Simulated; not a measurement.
**ClGeH6NSi: rigid scan of one bond length**

How does the energy of ClGeH6NSi change as one bond is stretched? Aim: a rigid scan of one bond length, for ClGeH6NSi, run from a script.

Program: an electronic-structure code through its Python package. Level of theory: r2SCAN/def2-SVP. These are calculated values, not measurements.

**1. The structure**

Bond lengths: Cl1–Si2 2.056 Å, Si2–N3 1.780 Å, N3–Ge4 1.897 Å, Si2–H5 1.468 Å, Si2–H6 1.471 Å, N3–H7 0.989 Å, Ge4–H8 1.524 Å, Ge4–H9 1.533 Å, Ge4–H10 1.621 Å. Angles (14 of 15 angles, heavy atoms first): Cl1–Si2–N3 107.7°, Si2–N3–Ge4 106.6°, Cl1–Si2–H5 108.4°, Cl1–Si2–H6 110.5°, N3–Si2–H5 110.4°, N3–Si2–H6 110.1°, Si2–N3–H7 109.4°, Ge4–N3–H7 108.7°, N3–Ge4–H8 112.2°, N3–Ge4–H9 110.4°, N3–Ge4–H10 106.5°, H5–Si2–H6 109.7°, H8–Ge4–H9 111.9°, H8–Ge4–H10 110.0°.

The script holds or builds the structure itself.

**2. Script**

The input, scan.py:

```python
# -*- coding: utf-8 -*-
'''Stretching a bond of ClGeH6NSi, the rest held rigid.'''

import dft as az
import numpy as np

GEOMETRY = '''
Cl   -0.73510    1.84910   -2.61190
Si   -0.28880    1.19570   -0.71400
N     0.05270   -0.54910   -0.80990
Ge    0.54990   -1.10080    0.93580
H     0.89470    1.92350   -0.24020
H    -1.41940    1.44010    0.19480
H    -0.77030   -1.03110   -1.07310
H     1.76190   -0.33730    1.45640
H     0.76940   -2.61700    0.97560
H    -0.73180   -0.82420    1.88940
'''

system = az.Crystal.molecule()
for line in GEOMETRY.strip().splitlines():
    symbol, *xyz = line.split()
    system = system.atom(symbol, [float(v) for v in xyz])

symbols = [site.symbol for site in system.cartesian_sites]
start = np.array([site.position_ang for site in system.cartesian_sites])
axis = (start[8] - start[3]) / np.linalg.norm(start[8] - start[3])
moving = [8]
lengths, energies = [1.349, 1.41, 1.471, 1.533, 1.594, 1.655, 1.716, 1.808], []
for length in lengths:
    xyz = start.copy()
    xyz[moving] += (length - np.linalg.norm(start[8] - start[3])) * axis
    point = az.Crystal.molecule()
    for symbol, xyz in zip(symbols, xyz):
        point = point.atom(symbol, xyz.tolist())
    base = point.calculation().basis(gaussian='def2-SVP').functional('r2SCAN')
    r = base.run().report
    energies.append(r['free_energy_ev'])
    print(f'r = {length:6.3f} A  E = {energies[-1]:.5f} eV  <S^2> = {abs(r["mean_field"]["state"]["spin_squared"]):.3f}')

# quartic fit about the minimum
fit = np.polynomial.Polynomial.fit(lengths, np.array(energies) - min(energies), 4).convert()
roots = [r.real for r in fit.deriv().roots() if abs(r.imag) < 1e-9 and fit.deriv(2)(r.real) > 0]
r_e = min(roots, key=lambda r: abs(r - lengths[int(np.argmin(energies))]))
print(f'minimum of the fit at {r_e:.4f} A, force constant {fit.deriv(2)(r_e):.2f} eV/A^2')
```

**3. The run**

On the command line:

```sh
$ python scan.py
```

Output:

```text
r =  1.349 A  E = -78490.34268 eV  <S^2> = 0.000
r =  1.410 A  E = -78490.57231 eV  <S^2> = 0.000
r =  1.471 A  E = -78490.69314 eV  <S^2> = 0.000
r =  1.533 A  E = -78490.72983 eV  <S^2> = 0.000
r =  1.594 A  E = -78490.70090 eV  <S^2> = 0.000
r =  1.655 A  E = -78490.62296 eV  <S^2> = 0.000
r =  1.716 A  E = -78490.50815 eV  <S^2> = 0.000
r =  1.808 A  E = -78490.28596 eV  <S^2> = 0.000
minimum of the fit at 1.5331 A, force constant 17.31 eV/A^2
```

It took 54 s on 1 thread of Arm Neoverse V2, shared host; peak memory 0.25 GiB.

Lines on the test bed's own set-up are left out of the output.

A comment line of the script is reworded here; the code is as run.

**4. The runs side by side**

From the records of these 8 runs:

| run | distance (Å) | energy from run 4 (eV) | SCF cycles | CPU time (s) |
| --- | --- | --- | --- | --- |
| 1 | 1.35 | 0.3871 | 18 | 6.4 |
| 2 | 1.41 | 0.1575 | 18 | 6.2 |
| 3 | 1.47 | 0.0367 | 18 | 6.2 |
| 4 | 1.53 | 0.0000 | 18 | 7 |
| 5 | 1.59 | 0.0289 | 18 | 6.4 |
| 6 | 1.66 | 0.1069 | 18 | 7 |
| 7 | 1.72 | 0.2217 | 18 | 6.9 |
| 8 | 1.81 | 0.4439 | 18 | 6.9 |

**5. Summary of results**

```
                        quantity     value
bond length at the fit's minimum  1.5331 Å
                   runs compared         8
                 range of energy  0.444 eV
      lowest point, distance (Å)      1.53
```

In words: The lowest point, at 1.53, lies inside the range. The ends stand 0.387 and 0.444 eV above it. The distance scanned is the script's pair 3, 8. Caveats:
- The rest of the molecule is held rigid at a force-field or estimated start geometry, and the basis set is modest; single-reference methods fail as a bond breaks.
- The orbitals are restricted, so S² is zero by construction.
